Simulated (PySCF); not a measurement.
# C2H10AsOPSi: runs on many settings, part 2 of 2

PySCF 2.14.0. Atoms count from 0. Earlier steps stand in the parts before.

## (5) J couplings: B97-D/pcSseg-0

The job: settings as JSON, then the geometry in Å.

```
{"job": {"kind": "j", "xc": "B97-D", "basis": "pcSseg-0", "grid": 1, "scf": {"aux": "def2-universal-jkfit"}}, "charge": 0, "multiplicity": 1}
C      2.636399     0.051792    -0.660224
C      1.472725    -0.435210     0.186117
O      0.448651     0.519516     0.187539
Si    -1.127573     0.226814     0.455232
P     -1.685904    -1.595584    -0.763753
As    -2.030875     2.197859    -0.357288
H      2.307766     0.209488    -1.684193
H      3.435139    -0.684668    -0.650404
H      3.012448     0.992617    -0.266491
H      1.795465    -0.609574     1.219724
H      1.080706    -1.381113    -0.214364
H     -1.324283    -0.104743     1.885676
H     -3.045509    -1.455761    -0.562520
H     -1.569981    -2.503434     0.272648
H     -3.430396     1.738971    -0.055564
H     -1.982377     2.841977     0.996455
```

Method: B97-D/pcSseg-0 indirect spin-spin coupling, non-relativistic, gas phase.

Log:

```text
final grid: 60416 points
cycle   1  E = -3021.4410140747  dE = -7.987e-01  |g| = 8.079e-01  |ddm| = 3.863e+00
cycle   2  E = -3020.5681646537  dE =  8.728e-01  |g| = 2.137e+00  |ddm| = 5.478e+00
cycle   3  E = -3021.5660503958  dE = -9.979e-01  |g| = 2.239e-01  |ddm| = 4.727e+00
cycle   4  E = -3021.5757645225  dE = -9.714e-03  |g| = 1.500e-01  |ddm| = 7.251e-01
cycle   5  E = -3021.5824200772  dE = -6.656e-03  |g| = 1.720e-02  |ddm| = 2.820e-01
cycle   6  E = -3021.5825216143  dE = -1.015e-04  |g| = 6.274e-03  |ddm| = 4.998e-02
cycle   7  E = -3021.5825348853  dE = -1.327e-05  |g| = 1.456e-03  |ddm| = 1.445e-02
cycle   8  E = -3021.5825354342  dE = -5.489e-07  |g| = 2.259e-04  |ddm| = 2.425e-03
cycle   9  E = -3021.5825354499  dE = -1.572e-08  |g| = 4.889e-05  |ddm| = 5.419e-04
cycle  10  E = -3021.5825354506  dE = -7.185e-10  |g| = 2.554e-05  |ddm| = 1.592e-04
converged SCF energy = -3021.5825354506

Indirect spin-spin couplings (Hz)
  i      j    bonds     total        FC       PSO       DSO        SD
  0 C    1 C    1     79.062    79.340    -0.503     0.224         -
  0 C    2 O    2    -15.365   -15.441     0.103    -0.027         -
  0 C    3 Si   3    -12.823   -12.744    -0.071     0.039    -0.046
  0 C    4 P    4     -1.447    -1.454     0.049    -0.027    -0.015
  0 C    6 H    1    132.017   129.801     1.432     0.784         -
  0 C    7 H    1    122.756   120.405     1.609     0.742         -
  0 C    8 H    1    131.900   129.675     1.451     0.774         -
  0 C    9 H    2     -4.539    -4.497     0.090    -0.133         -
  0 C   10 H    2     -5.199    -5.197     0.079    -0.082         -
  0 C   12 H    5     -0.350    -0.158     0.064    -0.257         -
  0 C   14 H    5     -0.345    -0.085     0.069    -0.328         -
  1 C    2 O    1     17.445    18.417    -0.790    -0.182         -
  1 C    3 Si   2     10.710    10.225     0.504     0.009    -0.028
  1 C    4 P    3     29.392    29.388    -0.005     0.038    -0.029
  1 C    6 H    2     -9.529    -9.530     0.031    -0.030         -
  1 C    7 H    2     -2.870    -2.956     0.134    -0.048         -
  1 C    8 H    2     -9.449    -9.454     0.048    -0.043         -
  1 C    9 H    1    142.473   140.725     0.593     1.155         -
  1 C   10 H    1    135.368   133.525     0.610     1.233         -
  1 C   11 H    3     -0.052     0.005    -0.015    -0.042         -
  1 C   12 H    4      2.177     2.452     0.034    -0.309         -
  1 C   14 H    4      0.655     1.007     0.060    -0.411         -
  1 C   15 H    4     -0.765    -0.571     0.044    -0.238         -
  2 O    3 Si   1    -66.431   -58.161    -8.328     0.102    -0.044
  2 O    4 P    2    -23.068   -19.794    -1.114    -0.005    -2.156
  2 O    6 H    3     -2.343    -2.172    -0.065    -0.106         -
  2 O    7 H    3    -13.551   -13.700    -0.036     0.185         -
  2 O    8 H    3     -2.451    -2.219    -0.125    -0.108         -
  2 O    9 H    2     -2.819    -2.296    -0.490    -0.033         -
  2 O   10 H    2     -0.767    -0.268    -0.442    -0.057         -
  2 O   11 H    2     -5.994    -6.078     0.038     0.046         -
  2 O   12 H    3     -2.083    -2.287     0.003     0.201         -
  2 O   13 H    3      0.157     0.132    -0.030     0.055         -
  2 O   14 H    3    -10.522   -10.855     0.012     0.322         -
  2 O   15 H    3      0.809     0.871    -0.066     0.004         -
  3 Si   4 P    1     99.797   100.145     8.554    -0.150    -8.752
  3 Si   6 H    4      0.473     0.561    -0.119     0.070    -0.039
  3 Si   7 H    4     -2.761    -2.740    -0.175     0.190    -0.036
  3 Si   8 H    4      0.693     0.822    -0.189     0.150    -0.090
  3 Si   9 H    3     -0.731    -0.779     0.033     0.045    -0.029
  3 Si  10 H    3     -7.679    -7.596     0.053    -0.155     0.018
  3 Si  11 H    1   -284.620  -285.072     0.945    -0.647     0.154
  3 Si  12 H    2      7.296     7.186     0.308    -0.156    -0.041
  3 Si  13 H    2     13.050    12.691     0.459    -0.123     0.023
  3 Si  14 H    2     15.363    15.168     0.292    -0.079    -0.018
  3 Si  15 H    2     21.051    20.813     0.309    -0.063    -0.008
  4 P    6 H    5      0.417     0.229     0.154     0.063    -0.030
  4 P    7 H    5      0.471     0.465     0.196    -0.153    -0.038
  4 P    8 H    5      1.426     1.561     0.195    -0.293    -0.036
  4 P    9 H    4     -1.097    -0.987     0.189    -0.184    -0.115
  4 P   10 H    4     -8.116    -8.864     0.306     0.648    -0.206
  4 P   11 H    2     -1.306     0.331    -1.277    -0.122    -0.236
  4 P   12 H    1    223.077   215.553     7.194     0.731    -0.401
  4 P   13 H    1    204.724   197.728     6.848     0.704    -0.556
  4 P   14 H    3     -3.205    -3.052    -0.136     0.144    -0.161
  4 P   15 H    3     12.757    13.601    -0.167    -0.667    -0.010
  6 H    7 H    2    -12.179   -10.924     1.151    -2.406         -
  6 H    8 H    2    -11.882   -10.758     1.108    -2.232         -
  6 H    9 H    3      6.319     7.822     1.118    -2.621         -
  6 H   10 H    3      3.070     3.004     0.066     0.000         -
  6 H   11 H    5     -0.690     0.076     0.330    -1.096         -
  6 H   12 H    6     -0.638     0.020     0.128    -0.786         -
  6 H   13 H    6     -0.335     0.012     0.136    -0.484         -
  6 H   14 H    6     -0.953     0.030     0.182    -1.165         -
  6 H   15 H    6     -0.631    -0.002     0.145    -0.774         -
  7 H    8 H    2    -12.224   -10.949     1.165    -2.440         -
  7 H    9 H    3      1.052     1.148     0.149    -0.246         -
  7 H   10 H    3      1.146     1.146     0.116    -0.116         -
  7 H   11 H    5     -0.380     0.116     0.324    -0.820         -
  7 H   12 H    6     -0.552     0.162     0.244    -0.958         -
  7 H   13 H    6     -0.172    -0.001     0.149    -0.321         -
  7 H   14 H    6     -0.744     0.126     0.290    -1.161         -
  7 H   15 H    6     -0.557    -0.002     0.263    -0.817         -
  8 H    9 H    3      2.755     2.873     0.139    -0.257         -
  8 H   10 H    3      6.284     7.714     1.093    -2.523         -
  8 H   11 H    5     -0.434     0.030     0.229    -0.692         -
  8 H   12 H    6     -0.386     0.377     0.270    -1.032         -
  8 H   13 H    6     -0.406     0.081     0.301    -0.788         -
  8 H   14 H    6     -1.037     0.025     0.237    -1.299         -
  9 H   10 H    2     -9.562    -9.119     0.899    -1.343         -
  9 H   11 H    4      1.215     0.717    -0.251     0.750         -
  9 H   12 H    5     -1.098    -0.193     0.250    -1.156         -
  9 H   13 H    5      0.250     0.009    -0.022     0.263         -
  9 H   14 H    5     -1.082    -0.032     0.272    -1.322         -
 10 H   12 H    5     -1.763    -0.577     0.062    -1.248         -
 10 H   13 H    5      1.412     0.329    -0.532     1.615         -
 10 H   14 H    5     -1.043    -0.055     0.202    -1.190         -
 10 H   15 H    5     -0.720     0.237     0.288    -1.245         -
 11 H   12 H    3     -0.962    -0.998    -0.076     0.112         -
 11 H   13 H    3      3.924     3.018    -0.262     1.168         -
 11 H   14 H    3     -0.548    -0.684    -0.076     0.212         -
 11 H   15 H    3      4.104     3.231    -0.212     1.085         -
 12 H   13 H    2    -14.392   -14.273     0.195    -0.314         -
 12 H   14 H    4      2.204     0.526    -0.345     2.023         -
 12 H   15 H    4     -1.140    -0.168     0.168    -1.140         -
 13 H   14 H    4     -0.609    -0.244     0.050    -0.415         -
 13 H   15 H    4     -0.200     0.774     0.180    -1.154         -
 14 H   15 H    2    -14.499   -14.478     0.061    -0.083         -
```

Wall time 12 s (1 thread of Intel Xeon Platinum 8488C, shared host); peak memory 0.6 GiB.

This basis has no tight s functions, so the Fermi-contact terms are rough.

This run: J(Si3,H11) -284.6 Hz, J(P4,H12) 213.9 Hz, J(C1,H9) 142.5 Hz (means over like pairs).

## (6) Shielding tensors: B97-D/STO-3G in acetonitrile

The job, as its differences from that of step 5:

```diff
@@ -1,2 +1,2 @@
-{"job": {"kind": "j", "xc": "B97-D", "basis": "pcSseg-0", "grid": 1, "scf": {"aux": "def2-universal-jkfit"}}, "charge": 0, "multiplicity": 1}
+{"job": {"kind": "nmr", "xc": "B97-D", "basis": "STO-3G", "solvent": "acetonitrile", "pop": false, "scf": {"conv": 1e-08}}, "charge": 0, "multiplicity": 1}
 C      2.636399     0.051792    -0.660224
```

With the program's defaults for keys left out, this is: GIAO B97-D/STO-3G NMR shielding, non-relativistic, IEF-PCM acetonitrile.

Log:

```text
final grid: 124272 points
cycle   1  E = -2990.5851331407  dE = -2.236e+00  |g| = 6.989e-01  |ddm| = 4.703e+00
cycle   2  E = -2990.2631037135  dE =  3.220e-01  |g| = 1.311e+00  |ddm| = 3.237e+00
cycle   3  E = -2990.7758040069  dE = -5.127e-01  |g| = 1.668e-01  |ddm| = 2.141e+00
cycle   4  E = -2990.7875092455  dE = -1.171e-02  |g| = 5.306e-02  |ddm| = 4.473e-01
cycle   5  E = -2990.7885811965  dE = -1.072e-03  |g| = 1.085e-02  |ddm| = 1.129e-01
cycle   6  E = -2990.7886359402  dE = -5.474e-05  |g| = 1.234e-03  |ddm| = 2.490e-02
cycle   7  E = -2990.7886365262  dE = -5.861e-07  |g| = 3.287e-04  |ddm| = 2.574e-03
cycle   8  E = -2990.7886365667  dE = -4.048e-08  |g| = 5.841e-05  |ddm| = 6.202e-04
cycle   9  E = -2990.7886365680  dE = -1.308e-09  |g| = 1.322e-05  |ddm| = 1.359e-04
converged SCF energy = -2990.7886365680

GIAO shielding tensors (ppm)
atom      isotropic    diamagn.    paramagn.     s11        s22        s33       span
  0 C      212.266     244.174     -31.909    205.186    206.511    225.099     19.914
  1 C      175.603     248.209     -72.606    145.615    163.846    217.348     71.733
  2 O      406.402     382.629      23.773    292.937    433.995    492.274    199.338
  3 Si     500.198     872.558    -372.360    397.951    496.263    606.381    208.430
  4 P      722.992     956.839    -233.847    670.005    732.580    766.390     96.385
  5 As    2529.919    2853.864    -323.945   2479.064   2486.914   2623.779    144.714
  6 H       32.041      30.809       1.232     26.733     30.874     38.516     11.783
  7 H       32.205      29.099       3.106     27.122     28.732     40.762     13.639
  8 H       32.015      30.137       1.879     26.889     29.902     39.256     12.367
  9 H       31.147      32.650      -1.503     25.934     29.906     37.601     11.667
 10 H       31.596      34.392      -2.796     25.359     33.249     36.180     10.821
 11 H       30.059      34.517      -4.458     26.466     26.796     36.916     10.450
 12 H       33.502      32.750       0.753     27.661     31.622     41.224     13.563
 13 H       33.376      33.972      -0.595     27.527     30.771     41.831     14.304
 14 H       32.676      31.624       1.051     24.618     28.089     45.320     20.702
 15 H       32.522      32.265       0.257     24.757     27.532     45.278     20.520
```

Wall time 6.5 s (1 thread of Intel Xeon Platinum 8488C, shared host); peak memory 0.64 GiB.

In short: σ C1 175.6, C0 212.3, O2 406.4, Si3 500.2, H11 30.06, H9 31.15 ppm.

## (7) Side by side: spin-spin couplings

Couplings (Hz), each a mean over the pairs like the one named, with basis size and wall time:

| run | Si3–H11 | P4–H12 | C1–H9 | C1–H10 | C0–H6 | C0–C1 | O2–Si3 | functions | time |
| --- | --- | --- | --- | --- | --- | --- | --- | --- | --- |
| PBE0/6-31G in benzene | -196.8 | 185.3 | 157.5 | 152.2 | 143.1 | 49.4 | -32.6 | 100 | 21 s |
| B97-D/pcSseg-0 | -284.6 | 213.9 | 142.5 | 135.4 | 128.9 | 79.1 | -66.4 | 98 | 12 s |

## (8) Comparing the runs: NMR shifts

Isotropic shieldings (ppm) of some atoms, chosen among heavy atoms and hydrogens apart, with basis size and wall time:

| run | C1 | H11 | H10 | O2 | Si3 | P4 | As5 | functions | time |
| --- | --- | --- | --- | --- | --- | --- | --- | --- | --- |
| BHandHLYP/pcseg-1 in chloroform | 132.8 | 25.81 | 28.44 | 299.5 | 334.0 | 592.9 | 2017 | 155 | 18 s |
| B97-D/STO-3G in acetonitrile | 175.6 | 30.06 | 31.60 | 406.4 | 500.2 | 723.0 | 2530 | 61 | 6.5 s |

## (9) Results

What follows sums up all 2 parts.

| quantity | value |
| --- | --- |
| largest coupling of the table (PBE0/6-31G) | ¹J(Si,H) Si3–H11, -196.8 Hz |
| shieldings of C, H (BHandHLYP/pcseg-1, chloroform, a mean where the table joins atoms) | C1 132.8, C0 175.1, H11 25.8, H9 28.2, H10 28.4, H14 30.2, H6 30.6, H12 30.6 ppm and more |
| range of J(Si3,H11), mean over like pairs | -284.6 to -196.8 Hz |
| range of the shielding of As5 | 2017 to 2530 ppm |
| property runs in this session | 5, of which 1 failed and 1 gave unsound results |

**Reading.** Single values in the summary come from the first run of each kind that ended normally (PBE0/6-31G; BHandHLYP/pcseg-1), which need not be the best level. Of the pairs tabulated at PBE0/6-31G, Si3–H11 couples most strongly (-196.8 Hz; Fermi contact -197.3 Hz). Couplings across rotatable bonds belong to this one conformer; where others are populated, the observed values are averages. At BHandHLYP/pcseg-1: The largest span, 221 ppm, is at As5, where the paramagnetic term is -863 ppm. The coupling Si3–H11, as a mean over pairs of its kind, runs from -284.6 Hz (B97-D/pcSseg-0) to -196.8 Hz (PBE0/6-31G in benzene). Across the 2 runs the shielding of As5 moves most, between 2017 (BHandHLYP/pcseg-1 in chloroform) and 2530 ppm (B97-D/STO-3G in acetonitrile). A minimal basis is unusable for shieldings, so that end is no result. Spin-orbit coupling is left out, which matters for shieldings and couplings at and beside the heavy atoms. Couplings from bases without tight functions are rough.
